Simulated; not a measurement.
# Molecular dynamics of Ba2H7O12

Input file:

```yaml
accuracy: low
crystal:
  lattice:
    - [5.403171, -3.14595, 0.0]
    - [5.403171, 3.14595, 0.0]
    - [-2.238939, 0.0, 8.721047]
  atoms:
    - { symbol: Ba, position: [0.862455, 0.137545, 0.25] }
    - { symbol: Ba, position: [0.137545, 0.862455, 0.75] }
    - { symbol: H, position: [0.267421, 0.401926, 0.124389] }
    - { symbol: H, position: [0.401926, 0.267421, 0.624389] }
    - { symbol: H, position: [0.732579, 0.598074, 0.875611] }
    - { symbol: H, position: [0.332654, 0.414143, 0.484493] }
    - { symbol: H, position: [0.585857, 0.667346, 0.015507] }
    - { symbol: H, position: [0.667346, 0.585857, 0.515507] }
    - { symbol: H, position: [0.414143, 0.332654, 0.984493] }
    - { symbol: O, position: [0.930007, 0.804812, 0.442722] }
    - { symbol: O, position: [0.195188, 0.069993, 0.057278] }
    - { symbol: O, position: [0.069993, 0.195188, 0.557278] }
    - { symbol: O, position: [0.804812, 0.930007, 0.942722] }
    - { symbol: O, position: [0.97943, 0.6506, 0.305738] }
    - { symbol: O, position: [0.3494, 0.02057, 0.194262] }
    - { symbol: O, position: [0.02057, 0.3494, 0.694262] }
    - { symbol: O, position: [0.6506, 0.97943, 0.805738] }
    - { symbol: O, position: [0.561521, 0.617788, 0.414262] }
    - { symbol: O, position: [0.382212, 0.438479, 0.085738] }
    - { symbol: O, position: [0.438479, 0.382212, 0.585738] }
    - { symbol: O, position: [0.617788, 0.561521, 0.914262] }
basis:
  ecutwfc: 420.0
kpoints:
  mp_grid: { grid: [2, 2, 1] }
hamiltonian:
  xc: pbe
scf:
  occupations: { method: fermi_dirac, width: 0.05 }
  lower_state_search: "off"
md:
  timestep: 0.5
  n_steps: 70
  ensemble: nve
  temperature: 1400.0
  initial_velocities: maxwell_boltzmann
  seed: 776054
```

Command:

```bash
$ dft run input.yaml --threads 1 --pin off --max-ram 3072MiB --backend cpu --events-out ev --progress --plain --runs-dir out
```

It starts from an unrelaxed structure (largest force component 2.33 eV/Å).

Output, in part (one step line in 3):

```
md step     0: t =     0.00 fs  T =  1400.0 K  F+E_penalty+E_count = -18807.36194516 eV  E_kin = 3.619280 eV  conserved = -18803.74266519 eV  (21 SCF iters)
md step     3: t =     1.50 fs  T =  1391.1 K  F+E_penalty+E_count = -18807.33764343 eV  E_kin = 3.596375 eV  conserved = -18803.74126808 eV  (19 SCF iters)
md step     6: t =     3.00 fs  T =  1371.5 K  F+E_penalty+E_count = -18807.28535727 eV  E_kin = 3.545616 eV  conserved = -18803.73974099 eV  (9 SCF iters)
md step     9: t =     4.50 fs  T =  1382.6 K  F+E_penalty+E_count = -18807.31756772 eV  E_kin = 3.574414 eV  conserved = -18803.74315371 eV  (8 SCF iters)
md step    12: t =     6.00 fs  T =  1314.8 K  F+E_penalty+E_count = -18807.13860094 eV  E_kin = 3.399070 eV  conserved = -18803.73953137 eV  (8 SCF iters)
md step    15: t =     7.50 fs  T =  1296.7 K  F+E_penalty+E_count = -18807.09191905 eV  E_kin = 3.352260 eV  conserved = -18803.73965928 eV  (10 SCF iters)
md step    18: t =     9.00 fs  T =  1340.5 K  F+E_penalty+E_count = -18807.20720190 eV  E_kin = 3.465358 eV  conserved = -18803.74184396 eV  (6 SCF iters)
md step    21: t =    10.50 fs  T =  1350.5 K  F+E_penalty+E_count = -18807.23259654 eV  E_kin = 3.491230 eV  conserved = -18803.74136613 eV  (9 SCF iters)
md step    24: t =    12.00 fs  T =  1357.5 K  F+E_penalty+E_count = -18807.24908568 eV  E_kin = 3.509444 eV  conserved = -18803.73964202 eV  (9 SCF iters)
md step    27: t =    13.50 fs  T =  1404.0 K  F+E_penalty+E_count = -18807.37291154 eV  E_kin = 3.629590 eV  conserved = -18803.74332141 eV  (9 SCF iters)
md step    30: t =    15.00 fs  T =  1362.0 K  F+E_penalty+E_count = -18807.26205838 eV  E_kin = 3.521081 eV  conserved = -18803.74097760 eV  (18 SCF iters)
md step    33: t =    16.50 fs  T =  1311.3 K  F+E_penalty+E_count = -18807.12943121 eV  E_kin = 3.390020 eV  conserved = -18803.73941146 eV  (8 SCF iters)
md step    36: t =    18.00 fs  T =  1324.2 K  F+E_penalty+E_count = -18807.16453057 eV  E_kin = 3.423216 eV  conserved = -18803.74131426 eV  (9 SCF iters)
md step    39: t =    19.50 fs  T =  1318.2 K  F+E_penalty+E_count = -18807.14973256 eV  E_kin = 3.407844 eV  conserved = -18803.74188859 eV  (9 SCF iters)
md step    42: t =    21.00 fs  T =  1279.0 K  F+E_penalty+E_count = -18807.04551247 eV  E_kin = 3.306462 eV  conserved = -18803.73905030 eV  (9 SCF iters)
md step    45: t =    22.50 fs  T =  1285.7 K  F+E_penalty+E_count = -18807.06668148 eV  E_kin = 3.323692 eV  conserved = -18803.74298931 eV  (8 SCF iters)
md step    48: t =    24.00 fs  T =  1216.2 K  F+E_penalty+E_count = -18806.88490105 eV  E_kin = 3.144080 eV  conserved = -18803.74082079 eV  (8 SCF iters)
md step    51: t =    25.50 fs  T =  1147.0 K  F+E_penalty+E_count = -18806.70444994 eV  E_kin = 2.965162 eV  conserved = -18803.73928792 eV  (11 SCF iters)
md step    54: t =    27.00 fs  T =  1155.4 K  F+E_penalty+E_count = -18806.72810496 eV  E_kin = 2.986852 eV  conserved = -18803.74125316 eV  (10 SCF iters)
md step    57: t =    28.50 fs  T =  1153.1 K  F+E_penalty+E_count = -18806.72271523 eV  E_kin = 2.981089 eV  conserved = -18803.74162665 eV  (7 SCF iters)
md step    60: t =    30.00 fs  T =  1132.9 K  F+E_penalty+E_count = -18806.66782114 eV  E_kin = 2.928902 eV  conserved = -18803.73891941 eV  (18 SCF iters)
md step    63: t =    31.50 fs  T =  1173.1 K  F+E_penalty+E_count = -18806.77556724 eV  E_kin = 3.032822 eV  conserved = -18803.74274503 eV  (8 SCF iters)
md step    66: t =    33.00 fs  T =  1142.0 K  F+E_penalty+E_count = -18806.69383454 eV  E_kin = 2.952214 eV  conserved = -18803.74162077 eV  (8 SCF iters)
md step    69: t =    34.50 fs  T =  1062.8 K  F+E_penalty+E_count = -18806.48779997 eV  E_kin = 2.747592 eV  conserved = -18803.74020761 eV  (9 SCF iters)
md step    70: t =    35.00 fs  T =  1042.7 K  F+E_penalty+E_count = -18806.43608047 eV  E_kin = 2.695697 eV  conserved = -18803.74038303 eV  (19 SCF iters)
```

The run went to its last step. The conserved energy stayed within 0.18 meV per atom of its start (net change 0.11 meV per atom), so the integration is sound. A run of 0.035 ps of so small a system gives no equilibrium averages. Limits of this set-up: coarse k mesh, odd electron count without spin, low accuracy level.

Mean squared displacements from the first frame to the last, about the centre of mass: Ba 0.03 Å², H 1.39 Å², O 0.22 Å².

Last frame:

```xyz
21
Lattice="5.4032 -3.1460 0.0000 5.4032 3.1460 0.0000 -2.2389 0.0000 8.7210" Properties=species:S:1:pos:R:3
Ba 4.920 -2.220 2.030
Ba 3.670 2.159 6.595
H 4.429 0.550 1.339
H 2.413 -0.649 6.248
H 5.163 -0.580 8.048
H 2.981 -0.438 4.744
H 6.618 -0.109 0.466
H 5.514 0.294 2.733
H 0.767 0.728 9.599
O 8.568 0.154 3.971
O 1.281 -0.534 0.429
O 0.314 0.574 4.940
O 7.376 0.341 8.362
O 8.108 -0.584 2.960
O 1.810 -1.257 1.464
O 0.639 1.478 5.673
O 7.115 1.081 7.321
O 5.129 -0.464 3.315
O 3.778 0.125 0.787
O 2.868 -0.010 5.630
O 4.223 -0.392 8.199
```

The run took 5.2 min on 1 thread of Intel(R) Xeon(R) 6975P-C (Granite Rapids), on a shared host, peak memory 0.64 GiB.
